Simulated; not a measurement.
# S: a trial structure relaxed, part 2 of 3

The task: take a trial cell of S to zero force and stress.

DFT PBE, scalar-relativistic, plane waves, PAW. The steps go on from the part before.

### 4 Relaxation on the finer mesh

The end of the coarse run is made exact in the group found at a tolerance of 0.06 Å and reduced to its primitive cell.

input.yaml reads:

```yaml
crystal:
  lattice:
    - [4.0197978606, 0.0, 0.0]
    - [-2.0098989303, 3.4812470654, 0.0]
    - [0.0, 0.0, 4.8204101015]
  atoms:
    - { symbol: S, position: [0.3333333333, 0.6666666667, 0.5] }
    - { symbol: S, position: [0.6666666667, 0.3333333333, 0.5] }
basis:
  ecutwfc: 420
kpoints:
  mp_grid: { grid: [18, 18, 12] }
hamiltonian:
  xc: pbe
scf:
  occupations: { method: gaussian, width: 0.1 }
output:
  forces: true
  stress: true
  eigenvalues: true
relax:
  adjacent_minimum: "off"
  f_tol: 0.01
  max_steps: 80
  cell: { stress_tol: 0.05 }
```

The run is started by

```
$ dft run input.yaml --threads 1 --pin off --max-ram 2048MiB --backend cpu --events-out ev --progress --plain --runs-dir out
```

Standard output:

```text
Warning: RAYON_NUM_THREADS=1 ignored (pool sized by the plan → 1); use --threads N
Engine: dft, aarch64-unknown-linux-gnu
Pseudopotentials: kind: paw
Pseudopotential: S, paw, valence charge 6, recommended cutoff 420 eV (normal), S.paw
Functional definition: PBE
  parameter kappa = 0.804
  parameter beta = 0.06672455060314922
  exchange = pbe_x(kappa = kappa, mu = beta*pi^2/3)
  correlation = pbe_c(beta = beta)
Crystal: 2 atoms, lattice volume = 67.456 Å³
Basis set: ecut = 420 eV, 1325 PW (Γ), exchange–correlation on 54×54×72 points (8 copies of the dense FFT grid, shifted against one another)
Bands: 10, of which v1, the nominal top of the filled ones, is band 6 counted from 1 (5 counted from 0)
Symmetry: 24 space group operations
Space group: P6/mmm (ITA 191), of the structure as read, at distance tolerance 4.1e-5 Å
k-points: 259 of 3888
Non-local potential: S, projectors of the file, l = 0: 2, l = 1: 2, l = 2: 2
PAW form: soft (Blöchl's): semilocal exchange-correlation on the pseudo side does not see the compensation charge
PAW one-centre angular grid: S, 110 points (default); XC on 64 Gauss nodes
Initial density: superposition of atomic densities (neutral atoms: chi_scale 0, normalization atom), corrected by the library's trained network
Initial wavefunctions: pseudopotential atomic-orbital guess
Functional: x = pbe(κ = 0.804, μ = 0.2195149727645171), c = pbe(β = 0.06672455060314922)
SCF iter   1: F=—  HF=-1802.551604 eV  |F-HF|=—  |Δ(HF+E_count)|=         —  Δρ=1.16e-2  dr2=8.41e-2  ethr=1.77e-3  ⟨swp⟩=7.2  Hψ=19532  notcnv=0
preconditioner: auto → LDOS  [metal: Δε(μ)=0.001 eV  Ē_g=10.788 eV  σ=0.100 eV  W_gap=0.01  n_scr=8 (ndim 8)  ℏωp=15.7 eV  f_vac=0.236  D(μ)=2.59/eV (n_scr^D=22)  β→1.0]
SCF iter   2: F=—  HF=-1802.523915 eV  |F-HF|=—  |Δ(HF+E_count)|=   2.77e-2  Δρ=5.75e-3  dr2=1.32e-2  ethr=7.01e-4  ⟨swp⟩=3.0  Hψ=7128  notcnv=0
SCF iter   3: F=—  HF=-1802.522778 eV  |F-HF|=—  |Δ(HF+E_count)|=   1.14e-3  Δρ=4.66e-4  dr2=2.23e-4  ethr=1.10e-4  ⟨swp⟩=2.9  Hψ=4565  notcnv=0
SCF iter   4: F=—  HF=-1802.522985 eV  |F-HF|=—  |Δ(HF+E_count)|=   2.08e-4  Δρ=8.98e-5  dr2=5.31e-6  ethr=1.86e-6  ⟨swp⟩=2.5  Hψ=4067  notcnv=0
SCF iter   5: F=—  HF=-1802.523003 eV  |F-HF|=—  |Δ(HF+E_count)|=   1.76e-5  Δρ=2.07e-5  dr2=4.26e-7  ethr=4.42e-8  ⟨swp⟩=2.1  Hψ=4123  notcnv=0
SCF iter   6: F=-1802.523004 eV  HF=-1802.523004 eV  |F-HF|=5.41e-9  |Δ(HF+E_count)|=   6.16e-7  Δρ=3.58e-6  dr2=1.23e-8  ethr=8.33e-10  ⟨swp⟩=6.6  Hψ=13567  notcnv=0
SCF 1 converged in 6 iterations: F = -1802.523004 eV  dr2 = 1.23e-8
relax step   1: F+E_penalty+E_count = -1802.52300352 eV  Δ(F+E_penalty+E_count) = +0.000e0 eV  max|allowed force component| = 3.701e-16 eV/Å  Δτ_max = 0.0000 Å  P = -0.713 GPa  Ω = 67.456 Å³  (6 SCF iters, dr2 threshold 1.00e-7 eV, accepted)
Crystal: 2 atoms, lattice volume = 66.854 Å³
Initial density: handed on by an earlier stage of this run
Initial wavefunctions: those handed on with the density
iter 1 solved again at ethr=4.89e-7 eV; its pass at ethr=3.10e-3 eV (dr2=5.86e-5 eV) is discarded
SCF iter   1: F=—  HF=-1802.525592 eV  |F-HF|=—  |Δ(HF+E_count)|=         —  Δρ=2.33e-4  dr2=6.67e-5  ethr=4.89e-7  ⟨swp⟩=3.5  Hψ=21173  notcnv=0
preconditioner: auto → LDOS  [metal: Δε(μ)=0.003 eV  Ē_g=10.847 eV  σ=0.100 eV  W_gap=0.01  n_scr=8 (ndim 8)  ℏωp=15.7 eV  f_vac=0.241  D(μ)=2.21/eV (n_scr^D=20)  β→1.0]
SCF iter   2: F=—  HF=-1802.525555 eV  |F-HF|=—  |Δ(HF+E_count)|=   3.62e-5  Δρ=8.18e-5  dr2=3.43e-6  ethr=4.89e-7  ⟨swp⟩=2.0  Hψ=3994  notcnv=0
SCF iter   3: F=—  HF=-1802.525558 eV  |F-HF|=—  |Δ(HF+E_count)|=   2.60e-6  Δρ=2.78e-5  dr2=5.31e-7  ethr=1.67e-9  ⟨swp⟩=7.0  Hψ=15070  notcnv=0
SCF iter   4: F=-1802.525558 eV  HF=-1802.525558 eV  |F-HF|=7.30e-9  |Δ(HF+E_count)|=   1.24e-7  Δρ=6.00e-6  dr2=3.59e-8  ethr=1.67e-9  ⟨swp⟩=5.8  Hψ=12706  notcnv=0
SCF 2 converged in 4 iterations: F = -1802.525558 eV  dr2 = 3.59e-8
relax step   2: F+E_penalty+E_count = -1802.52555809 eV  Δ(F+E_penalty+E_count) = -2.555e-3 eV  max|allowed force component| = 2.961e-15 eV/Å  Δτ_max = 0.0000 Å  P = -0.369 GPa  Ω = 66.854 Å³  energy of the carried Pulay correction = +1.132e-5 eV  (4 SCF iters, dr2 threshold 2.00e-7 eV, accepted)
Crystal: 2 atoms, lattice volume = 66.136 Å³
iter 1 solved again at ethr=5.69e-7 eV; its pass at ethr=3.10e-3 eV (dr2=6.82e-5 eV) is discarded
SCF iter   1: F=—  HF=-1802.526456 eV  |F-HF|=—  |Δ(HF+E_count)|=         —  Δρ=2.35e-4  dr2=6.49e-5  ethr=5.69e-7  ⟨swp⟩=2.3  Hψ=20147  notcnv=0
preconditioner: auto → LDOS  [metal: Δε(μ)=0.007 eV  Ē_g=10.892 eV  σ=0.100 eV  W_gap=0.04  n_scr=8 (ndim 8)  ℏωp=15.8 eV  f_vac=0.236  D(μ)=2.08/eV (n_scr^D=20)  β→1.0]
SCF iter   2: F=—  HF=-1802.526408 eV  |F-HF|=—  |Δ(HF+E_count)|=   4.76e-5  Δρ=7.76e-5  dr2=3.32e-6  ethr=5.41e-7  ⟨swp⟩=2.3  Hψ=4016  notcnv=0
SCF iter   3: F=—  HF=-1802.526411 eV  |F-HF|=—  |Δ(HF+E_count)|=   2.53e-6  Δρ=2.72e-5  dr2=5.12e-7  ethr=1.67e-9  ⟨swp⟩=7.0  Hψ=15073  notcnv=0
SCF iter   4: F=-1802.526411 eV  HF=-1802.526411 eV  |F-HF|=7.48e-9  |Δ(HF+E_count)|=   1.63e-7  Δρ=6.30e-6  dr2=3.66e-8  ethr=1.67e-9  ⟨swp⟩=5.8  Hψ=12691  notcnv=0
SCF 3 converged in 4 iterations: F = -1802.526411 eV  dr2 = 3.66e-8
relax step   3: F+E_penalty+E_count = -1802.52641078 eV  Δ(F+E_penalty+E_count) = -8.527e-4 eV  max|allowed force component| = 4.071e-16 eV/Å  Δτ_max = 0.0000 Å  P = +0.023 GPa  Ω = 66.136 Å³  energy of the carried Pulay correction = +2.480e-5 eV  (4 SCF iters, dr2 threshold 2.00e-7 eV, accepted)
Crystal: 2 atoms, lattice volume = 65.724 Å³
Basis set: ecut = 420 eV, 1311 PW (Γ), exchange–correlation on 54×54×72 points (8 copies of the dense FFT grid, shifted against one another)
iter 1 solved again at ethr=1.32e-7 eV; its pass at ethr=3.10e-3 eV (dr2=1.59e-5 eV) is discarded
SCF iter   1: F=—  HF=-1802.526612 eV  |F-HF|=—  |Δ(HF+E_count)|=         —  Δρ=2.80e-4  dr2=5.48e-5  ethr=1.32e-7  ⟨swp⟩=3.0  Hψ=21627  notcnv=0
eigensolver tolerance schedule calibrated: the retry pair's looser diagonalisation under-reported the residual by θ = 0.71 (0.16/decade); ethr = c·dr2/N_el runs at the constant in force after the calibration composes with the one it found (an armed cap, an earlier calibration), c = 3.8e-2
preconditioner: auto → LDOS  [metal: Δε(μ)=0.007 eV  Ē_g=10.890 eV  σ=0.100 eV  W_gap=0.04  n_scr=8 (ndim 8)  ℏωp=15.9 eV  f_vac=0.230  D(μ)=2.08/eV (n_scr^D=20)  β→1.0]
SCF iter   2: F=—  HF=-1802.526572 eV  |F-HF|=—  |Δ(HF+E_count)|=   4.02e-5  Δρ=9.75e-5  dr2=3.26e-6  ethr=1.32e-7  ⟨swp⟩=2.0  Hψ=4175  notcnv=0
SCF iter   3: F=—  HF=-1802.526573 eV  |F-HF|=—  |Δ(HF+E_count)|=   1.36e-6  Δρ=1.69e-5  dr2=2.07e-7  ethr=1.03e-8  ⟨swp⟩=2.0  Hψ=4171  notcnv=0
SCF iter   4: F=—  HF=-1802.526573 eV  |F-HF|=—  |Δ(HF+E_count)|=   5.16e-8  Δρ=3.29e-6  dr2=1.12e-8  ethr=6.54e-10  ⟨swp⟩=2.0  Hψ=4147  notcnv=0
SCF iter   5: F=-1802.526573 eV  HF=-1802.526573 eV  |F-HF|=1.01e-10  |Δ(HF+E_count)|=  8.98e-11  Δρ=4.43e-7  dr2=1.62e-10  ethr=3.01e-11  ⟨swp⟩=4.6  Hψ=9484  notcnv=0
SCF 4 converged in 5 iterations: F = -1802.526573 eV  dr2 = 1.62e-10
relax step   4: F+E_penalty+E_count = -1802.52657309 eV  Δ(F+E_penalty+E_count) = -1.623e-4 eV  max|allowed force component| = 1.184e-15 eV/Å  Δτ_max = 0.0000 Å  P = +0.005 GPa  Ω = 65.724 Å³  energy of the carried Pulay correction = +3.210e-5 eV  (5 SCF iters, dr2 threshold 9.55e-9 eV, accepted)
Crystal: 2 atoms, lattice volume = 62.500 Å³
Basis set: ecut = 420 eV, 1239 PW (Γ), exchange–correlation on 54×54×72 points (8 copies of the dense FFT grid, shifted against one another)
iter 1 solved again at ethr=2.69e-5 eV; its pass at ethr=3.10e-3 eV (dr2=3.22e-3 eV) is discarded
SCF iter   1: F=—  HF=-1802.528144 eV  |F-HF|=—  |Δ(HF+E_count)|=         —  Δρ=2.10e-3  dr2=2.77e-3  ethr=2.69e-5  ⟨swp⟩=2.2  Hψ=22920  notcnv=0
preconditioner: auto → LDOS  [metal: Δε(μ)=0.008 eV  Ē_g=10.912 eV  σ=0.100 eV  W_gap=0.04  n_scr=8 (ndim 8)  ℏωp=16.3 eV  f_vac=0.185  D(μ)=2.08/eV (n_scr^D=20)  β→1.0]
SCF iter   2: F=—  HF=-1802.527397 eV  |F-HF|=—  |Δ(HF+E_count)|=   7.47e-4  Δρ=6.73e-4  dr2=1.61e-4  ethr=2.31e-5  ⟨swp⟩=2.1  Hψ=4130  notcnv=0
SCF iter   3: F=—  HF=-1802.527424 eV  |F-HF|=—  |Δ(HF+E_count)|=   2.67e-5  Δρ=1.01e-4  dr2=6.99e-6  ethr=1.34e-6  ⟨swp⟩=2.4  Hψ=4199  notcnv=0
SCF iter   4: F=—  HF=-1802.527378 eV  |F-HF|=—  |Δ(HF+E_count)|=   4.58e-5  Δρ=1.73e-5  dr2=3.05e-7  ethr=5.82e-8  ⟨swp⟩=2.3  Hψ=4259  notcnv=0
SCF iter   5: F=-1802.527378 eV  HF=-1802.527378 eV  |F-HF|=5.41e-9  |Δ(HF+E_count)|=   1.45e-8  Δρ=3.02e-6  dr2=6.47e-9  ethr=5.88e-11  ⟨swp⟩=3.7  Hψ=11490  notcnv=0
SCF 5 converged in 5 iterations: F = -1802.527378 eV  dr2 = 6.47e-9
relax step   5: F+E_penalty+E_count = -1802.52737835 eV  Δ(F+E_penalty+E_count) = -8.053e-4 eV  max|allowed force component| = 7.772e-16 eV/Å  Δτ_max = 0.0000 Å  P = -0.017 GPa  Ω = 62.500 Å³  energy of the carried Pulay correction = +9.114e-5 eV  (5 SCF iters, dr2 threshold 7.06e-9 eV, accepted)
Crystal: 2 atoms, lattice volume = 61.366 Å³
Basis set: ecut = 420 eV, 1167 PW (Γ), exchange–correlation on 54×54×72 points (8 copies of the dense FFT grid, shifted against one another)
iter 1 solved again at ethr=3.37e-6 eV; its pass at ethr=3.10e-3 eV (dr2=4.05e-4 eV) is discarded
SCF iter   1: F=—  HF=-1802.527547 eV  |F-HF|=—  |Δ(HF+E_count)|=         —  Δρ=7.46e-4  dr2=3.52e-4  ethr=3.37e-6  ⟨swp⟩=2.2  Hψ=22004  notcnv=0
preconditioner: auto → LDOS  [metal: Δε(μ)=0.007 eV  Ē_g=10.933 eV  σ=0.100 eV  W_gap=0.04  n_scr=8 (ndim 8)  ℏωp=16.4 eV  f_vac=0.164  D(μ)=2.04/eV (n_scr^D=20)  β→1.0]
SCF iter   2: F=—  HF=-1802.527454 eV  |F-HF|=—  |Δ(HF+E_count)|=   9.33e-5  Δρ=2.36e-4  dr2=1.92e-5  ethr=2.93e-6  ⟨swp⟩=2.2  Hψ=4118  notcnv=0
SCF iter   3: F=—  HF=-1802.527411 eV  |F-HF|=—  |Δ(HF+E_count)|=   4.31e-5  Δρ=3.62e-5  dr2=8.85e-7  ethr=1.60e-7  ⟨swp⟩=2.5  Hψ=4190  notcnv=0
SCF iter   4: F=—  HF=-1802.527412 eV  |F-HF|=—  |Δ(HF+E_count)|=   5.86e-7  Δρ=6.07e-6  dr2=3.85e-8  ethr=7.38e-9  ⟨swp⟩=2.2  Hψ=4254  notcnv=0
SCF iter   5: F=—  HF=-1802.527412 eV  |F-HF|=—  |Δ(HF+E_count)|=  7.69e-10  Δρ=1.05e-6  dr2=7.67e-10  ethr=3.21e-10  ⟨swp⟩=2.9  Hψ=4222  notcnv=0
SCF iter   6: F=—  HF=-1802.527412 eV  |F-HF|=—  |Δ(HF+E_count)|=  6.96e-10  Δρ=1.86e-7  dr2=3.77e-11  ethr=6.39e-12  ⟨swp⟩=2.8  Hψ=4342  notcnv=0
SCF iter   7: F=-1802.527412 eV  HF=-1802.527412 eV  |F-HF|=6.82e-13  |Δ(HF+E_count)|=  3.52e-11  Δρ=2.92e-8  dr2=6.51e-13  ethr=1.00e-12  ⟨swp⟩=5.9  Hψ=10583  notcnv=0
SCF 6 converged in 7 iterations: F = -1802.527412 eV  dr2 = 6.51e-13
relax step   6: F+E_penalty+E_count = -1802.52741156 eV  Δ(F+E_penalty+E_count) = -3.322e-5 eV  max|allowed force component| = 8.142e-16 eV/Å  Δτ_max = 0.0000 Å  P = -0.002 GPa  Ω = 61.366 Å³  energy of the carried Pulay correction = +1.127e-4 eV  (7 SCF iters, accepted)
Crystal: 2 atoms, lattice volume = 61.883 Å³
Basis set: ecut = 420 eV, 1215 PW (Γ), exchange–correlation on 54×54×72 points (8 copies of the dense FFT grid, shifted against one another)
iter 1 solved again at ethr=2.27e-7 eV; its pass at ethr=3.10e-3 eV (dr2=2.73e-5 eV) is discarded
SCF iter   1: F=—  HF=-1802.527488 eV  |F-HF|=—  |Δ(HF+E_count)|=         —  Δρ=3.52e-4  dr2=8.08e-5  ethr=2.27e-7  ⟨swp⟩=3.0  Hψ=21969  notcnv=0
eigensolver tolerance schedule calibrated: the retry pair's looser diagonalisation under-reported the residual by θ = 0.66 (0.16/decade); ethr = c·dr2/N_el runs at the constant in force after the calibration composes with the one it found (an armed cap, an earlier calibration), c = 3.9e-2
preconditioner: auto → LDOS  [metal: Δε(μ)=0.002 eV  Ē_g=10.933 eV  σ=0.100 eV  W_gap=0.01  n_scr=8 (ndim 8)  ℏωp=16.4 eV  f_vac=0.177  D(μ)=2.02/eV (n_scr^D=20)  β→1.0]
SCF iter   2: F=—  HF=-1802.527418 eV  |F-HF|=—  |Δ(HF+E_count)|=   6.97e-5  Δρ=1.12e-4  dr2=4.42e-6  ethr=2.27e-7  ⟨swp⟩=2.0  Hψ=4173  notcnv=0
SCF iter   3: F=—  HF=-1802.527419 eV  |F-HF|=—  |Δ(HF+E_count)|=   1.05e-6  Δρ=1.77e-5  dr2=2.13e-7  ethr=1.44e-8  ⟨swp⟩=2.0  Hψ=4170  notcnv=0
SCF iter   4: F=—  HF=-1802.527419 eV  |F-HF|=—  |Δ(HF+E_count)|=   2.75e-8  Δρ=2.99e-6  dr2=9.43e-9  ethr=6.92e-10  ⟨swp⟩=2.1  Hψ=4143  notcnv=0
SCF iter   5: F=—  HF=-1802.527419 eV  |F-HF|=—  |Δ(HF+E_count)|=  7.71e-11  Δρ=5.45e-7  dr2=2.11e-10  ethr=3.06e-11  ⟨swp⟩=2.0  Hψ=4174  notcnv=0
SCF iter   6: F=-1802.527419 eV  HF=-1802.527419 eV  |F-HF|=7.73e-12  |Δ(HF+E_count)|=  2.03e-10  Δρ=9.76e-8  dr2=1.06e-11  ethr=1.00e-12  ⟨swp⟩=6.0  Hψ=11508  notcnv=0
the search or the solves at the SCF's close seem to have found levels that the self-consistency loop had missed (the run counts 2). By its estimate they hold under 1e-12 electrons; where the run keeps them, the occupations were computed again with them
SCF 7 converged in 6 iterations: F = -1802.527419 eV  dr2 = 1.06e-11
relax step   7: F+E_penalty+E_count = -1802.52741897 eV  Δ(F+E_penalty+E_count) = -7.409e-6 eV  max|allowed force component| = 6.291e-16 eV/Å  Δτ_max = 0.0000 Å  P = -0.003 GPa  Ω = 61.883 Å³  energy of the carried Pulay correction = +1.028e-4 eV  (6 SCF iters, accepted)
Basis set: ecut = 420 eV, 1215 PW (Γ), exchange–correlation on 54×54×60 points (8 copies of the dense FFT grid, shifted against one another)
Initial wavefunctions: pseudopotential atomic-orbital guess (no wavefunctions were taken with the density)
iter 1 solved again at ethr=1.44e-7 eV; its pass at ethr=3.10e-3 eV (dr2=1.73e-5 eV) is discarded
SCF iter   1: F=—  HF=-1802.527355 eV  |F-HF|=—  |Δ(HF+E_count)|=         —  Δρ=1.99e-5  dr2=2.21e-8  ethr=1.44e-7  ⟨swp⟩=3.1  Hψ=26806  notcnv=0
preconditioner: auto → LDOS  [metal: Δε(μ)=0.002 eV  Ē_g=10.932 eV  σ=0.100 eV  W_gap=0.01  n_scr=8 (ndim 8)  ℏωp=16.4 eV  f_vac=0.177  D(μ)=2.03/eV (n_scr^D=20)  β→1.0]
SCF iter   2: F=—  HF=-1802.527325 eV  |F-HF|=—  |Δ(HF+E_count)|=   2.95e-5  Δρ=3.47e-6  dr2=4.37e-9  ethr=1.84e-10  ⟨swp⟩=2.8  Hψ=4650  notcnv=0
SCF iter   3: F=—  HF=-1802.527325 eV  |F-HF|=—  |Δ(HF+E_count)|=   1.88e-8  Δρ=5.87e-7  dr2=1.80e-10  ethr=3.64e-11  ⟨swp⟩=2.7  Hψ=4136  notcnv=0
SCF iter   4: F=-1802.527325 eV  HF=-1802.527325 eV  |F-HF|=1.39e-11  |Δ(HF+E_count)|=   1.45e-9  Δρ=1.27e-7  dr2=8.71e-12  ethr=1.00e-12  ⟨swp⟩=7.3  Hψ=14508  notcnv=0
SCF 8 converged in 4 iterations: F = -1802.527325 eV  dr2 = 8.71e-12
relax step   8: F+E_penalty+E_count = -1802.52732525 eV  Δ(F+E_penalty+E_count) = +9.373e-5 eV  max|allowed force component| = 8.882e-16 eV/Å  Δτ_max = 0.0000 Å  P = -0.002 GPa  Ω = 61.883 Å³  stress off target by 3.01e-3 GPa  SCF on the basis re-selected at this cell (its energy is not comparable with the rows above)  (4 SCF iters)
basis re-selected at this cell: Δ(F+E_penalty+E_count) = +9.373e-5 eV, ΔP = +0.000 GPa vs the last step (what re-selecting the basis moved, of the pressure what is left beyond the Pulay correction that the steps carried, after the strain that the cell walked since its last selection, with what the two solves' SCF thresholds leave and, on support functions, any second-order correction that the steps lacked; it is no measure of the basis error at this ecutwfc). The dense FFT grid was sized anew with the basis: this SCF ran on 27×27×30 points, the steps before it on 27×27×36, so part of this shift can come from that change (see relax.cell in the input reference). This SCF's stress stands 3.01e-3 GPa from its target on what of the cell is left free (relax.cell.stress_tol is 5.00e-2 GPa) and its largest allowed force component is 8.88e-16 eV/Å (relax.f_tol is 1.00e-2 eV/Å): within both
SCF converged after 4 iterations
Free energy (F): -1802.527325 eV
Harris-Foulkes:  -1802.527325 eV  (|F-HF|=1.39e-11)
Internal energy: -1802.517181 eV  (E = F + TS)
E sigma→0 (E₀):  -1802.522253 eV
Entropy (-TS):   -0.010144 eV (-5.072 meV/atom)
Fermi energy:    2.255460 eV
--- Per-component energies (eV) ---
  E_band       = -54.710417
  E_kinetic    = 208.209909
  E_local      = -426.455987  (includes V_loc(G=0)·N_el)
  E_nonlocal   = 58.748953
  E_hartree    = 142.840074
  E_xc         = -191.424396
  E_vxc        = -171.065633  (∫ρ·V_xc dr)
  E_paw        = -1200.298483  (= ΣΔE_a)
  E_vpaw       = -9.827841  (= ΣTr[D̂ρ^β])
  E_aug_tail   = 0.000003  (compensation charges beyond the density's cutoff)
  E_ewald      = -394.137255
  E_smearing   = -0.010144  (= −TS)
  E_closure    = 0.000000  (closes the sum)
  Σ components = -1802.527325   (vs F -1802.527325, Δ=0.00e0)
--- Forces (eV/Å), atoms counted from 1 ---
  atom   1  S      0.00000000     0.00000000    -0.00000000
  atom   2  S      0.00000000    -0.00000000     0.00000000
  max |Σ_I F_I| component: 8.14e-16 eV/Å
--- Stress (GPa, compression-positive) ---
       -0.003006       0.000000       0.000000
        0.000000      -0.003006       0.000000
        0.000000       0.000000      -0.000872
  P = ⅓ Tr σ = -0.0023 GPa (-0.023 kbar)
--- Band table (eV; the first three rows and the last of 259) ---
  k-point 0: bands = ["-13.9517", "-6.3740", "-3.3370", "-3.3370", "-1.9222", "2.0714", "2.0714", "3.3554", "5.8981", "10.1381"]
  k-point 1: bands = ["-13.9492", "-6.3720", "-3.3355", "-3.3355", "-1.9698", "2.0742", "2.0742", "3.3389", "6.0558", "10.1590"]
  k-point 2: bands = ["-13.9424", "-6.3667", "-3.3315", "-3.3315", "-2.0947", "2.0820", "2.0820", "3.2943", "6.5082", "10.2176"]
  k-point 258: bands = ["-11.4656", "-11.4656", "-5.0109", "-0.2728", "-0.2728", "1.8993", "1.8993", "7.0377", "7.3592", "7.4480"]
--- Relaxed structure (7 steps of the walk, 7 accepted, 1 SCFs on fresh bases) ---
  F+E_penalty+E_count = -1802.52732525 eV   max|allowed force component| = 8.882e-16 eV/Å   (the final SCF, on the basis selected at the relaxed cell)
  cell:  # Å, volume = 61.8832 Å³
    - [3.9901993288900712, 7.172346350281724e-33, 5.676862259705214e-18]
    - [-1.9950996644450356, 3.45561398498242, -2.838431129852621e-18]
    - [6.807507524086624e-18, -1.976524568637423e-32, 4.488004232362557]
  atoms:
    - { symbol: S, position: [0.3333333333333333, 0.6666666666666666, 0.49999999999999994] }
    - { symbol: S, position: [0.6666666666666666, 0.3333333333333333, 0.49999999999999994] }
```

It took 64 s on 1 thread of Arm Neoverse V2, shared host; peak memory 0.46 GiB.

Step by step:

| step | E - E(step 1) (eV/cell) | largest force component (eV/Å) | pressure (GPa) | volume (Å³) |
| --- | --- | --- | --- | --- |
| 1 | 0.0000 | 0.0000 | -0.71 | 67.46 |
| 2 | -0.0026 | 0.0000 | -0.37 | 66.85 |
| 3 | -0.0034 | 0.0000 | 0.02 | 66.14 |
| 4 | -0.0036 | 0.0000 | 0.01 | 65.72 |
| 5 | -0.0044 | 0.0000 | -0.02 | 62.50 |
| 6 | -0.0044 | 0.0000 | 0.00 | 61.37 |
| 7 | -0.0044 | 0.0000 | 0.00 | 61.88 |
| 8 | -0.0043 | 0.0000 | 0.00 | 61.88 |

Step 1 is the start. Step 8 repeats the geometry before it on a plane-wave basis chosen anew for that cell, so its energy need not be comparable with the rows above.

|  | before | after | change |
| --- | --- | --- | --- |
| a (Å) | 4.020 | 3.990 | -0.7 % |
| b (Å) | 4.020 | 3.990 | -0.7 % |
| c (Å) | 4.820 | 4.488 | -6.9 % |
| volume (Å³/atom) | 33.73 | 30.94 | -8.3 % |
| shortest distance (Å) | 2.321 | 2.304 | -0.7 % |
| space group (0.01 Å) | P6/mmm | P6/mmm | same |

Forces and stress were held to the start's 24 operations: a distortion of lower symmetry was not tested.

### 5 Relaxation repeated from the relaxed cell

input.yaml, as its differences from that of step 4:

```diff
@@ -2,5 +2,5 @@
   lattice:
-    - [4.0197978606, 0.0, 0.0]
-    - [-2.0098989303, 3.4812470654, 0.0]
-    - [0.0, 0.0, 4.8204101015]
+    - [3.9901993289, 0.0, 0.0]
+    - [-1.9950996644, 3.455613985, 0.0]
+    - [0.0, 0.0, 4.4880042324]
   atoms:
```

The run is started by

```
$ dft run input.yaml --threads 1 --pin off --max-ram 2048MiB --backend cpu --events-out ev --progress --plain --runs-dir out
```

Standard output, shortened:

```text
Warning: RAYON_NUM_THREADS=1 ignored (pool sized by the plan → 1); use --threads N
[...]
[... 3 set-up lines as earlier in the session ...]
[...]
Crystal: 2 atoms, lattice volume = 61.883 Å³
Basis set: ecut = 420 eV, 1215 PW (Γ), exchange–correlation on 54×54×60 points (8 copies of the dense FFT grid, shifted against one another)
[...]
--- Relaxed structure (1 steps of the walk, 1 accepted, 1 SCFs on fresh bases) ---
  F+E_penalty+E_count = -1802.52732525 eV   max|allowed force component| = 3.701e-16 eV/Å   (the final SCF, on the basis selected at the relaxed cell)
  cell:  # Å, volume = 61.8832 Å³
    - [3.9901993289051854, -2.886748099280515e-11, 0.0]
    - [-1.9950996644275927, 3.455613985009943, 0.0]
    - [0.0, 0.0, 4.4880042324]
  atoms:
    - { symbol: S, position: [0.3333333333333333, 0.6666666666666666, 0.5] }
    - { symbol: S, position: [0.6666666666666666, 0.33333333333333326, 0.5] }
```

Run time: 16 s. Hardware: 1 thread of Arm Neoverse V2, shared host; peak memory 0.44 GiB.

Step by step:

```csv
step,energy from step 1 (eV/cell),largest force component (eV/Å),pressure (GPa),volume (Å³)
1,0.0000,0.0000,0.00,61.88
2,0.0000,0.0000,0.00,61.88
```

Step 1 is the start. Step 2 repeats the geometry before it on a plane-wave basis chosen anew for that cell, so its energy need not be comparable with the rows above.

|  | before | after | change |
| --- | --- | --- | --- |
| a (Å) | 3.990 | 3.990 | 0.0 % |
| b (Å) | 3.990 | 3.990 | 0.0 % |
| c (Å) | 4.488 | 4.488 | 0.0 % |
| volume (Å³/atom) | 30.94 | 30.94 | 0.0 % |
| shortest distance (Å) | 2.304 | 2.304 | 0.0 % |
| space group (0.01 Å) | P6/mmm | P6/mmm | same |

Forces and stress were held to the start's 24 operations: a distortion of lower symmetry was not tested.

(Continued in part 3 of 3.)
